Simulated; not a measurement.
# EuCo2Ge2: the cost of one run

Computed with an electronic-structure code (DFT PBE+U (U_eff = 6 eV on Eu 4f), scalar-relativistic, plane waves, PAW, unless a step's input says otherwise).

## 1. The starting structure

It takes space group I4/mmm (No. 139, tetragonal). The conventional cell has a = 4.008 Å, b = 4.008 Å, c = 10.783 Å, α = 90.00°, β = 90.00°, γ = 90.00°. Eu (site symmetry 4/mmm) has 8 Ge at 3.20 Å and 8 Co at 3.36 Å as nearest neighbours. Around Co (site symmetry -4m2) lie 4 Ge at 2.34 Å. Around Ge (site symmetry 4mm) lie 4 Co at 2.34 Å.

Structure file:

```cif
data_structure
_symmetry_space_group_name_H-M 'I4/mmm'
_symmetry_Int_Tables_number 139
_cell_length_a 4.0081
_cell_length_b 4.0081
_cell_length_c 10.7826
_cell_angle_alpha 90.000
_cell_angle_beta 90.000
_cell_angle_gamma 90.000
_cell_volume 173.22
loop_
_atom_site_label
_atom_site_type_symbol
_atom_site_symmetry_multiplicity
_atom_site_Wyckoff_symbol
_atom_site_fract_x
_atom_site_fract_y
_atom_site_fract_z
_atom_site_occupancy
Eu1 Eu 2 a 0.00000 0.00000 0.00000 1
Co1 Co 4 d 0.00000 0.50000 0.25000 1
Ge1 Ge 4 e 0.00000 0.00000 0.36217 1
```

An earlier run at PBE+U (U_eff = 6 eV on Eu 4f) left this cell at 17.322 Å³/atom and 0.01 GPa (6×6×6 mesh).

## 2. Coarse mesh, to find the state of the open shells

input.yaml

```yaml
crystal:
  lattice:
    - [-2.004057221, 2.004057221, 5.3913109556]
    - [2.004057221, -2.004057221, 5.3913109556]
    - [2.004057221, 2.004057221, -5.3913109556]
  atoms:
    - { symbol: Eu, position: [0.0, 0.0, 0.0], spin: 7.0 }
    - { symbol: Co, position: [0.75, 0.25, 0.5], spin: -1.5 }
    - { symbol: Co, position: [0.25, 0.75, 0.5], spin: -1.5 }
    - { symbol: Ge, position: [0.3621698829, 0.3621698829, 0.0] }
    - { symbol: Ge, position: [0.6378301171, 0.6378301171, 0.0] }
basis:
  ecutwfc: 300
  ecutrho_ratio: 4
kpoints:
  mp_grid: { grid: [5, 5, 5] }
hamiltonian:
  xc: pbe
  hubbard: { sites: [{ species: Eu, l: f, u_eff: 6.0 }] }
scf:
  occupations: { method: gaussian, width: 0.05 }
output:
  forces: true
  stress: true
  eigenvalues: true
  populations: true
  hubbard: { sites: [{ species: Eu, l: f }] }
magnetization:
  spin_polarized: true
```

On the command line:

```sh
$ dft run input.yaml --threads 2 --pin off --max-ram 5120MiB --backend cpu --events-out ev --progress --plain --runs-dir out
```

Q: Estimate wall time and peak memory on 2 threads of Intel Xeon at 2.70GHz, shared host.

About 13 s, with a peak of 0.51 GiB.
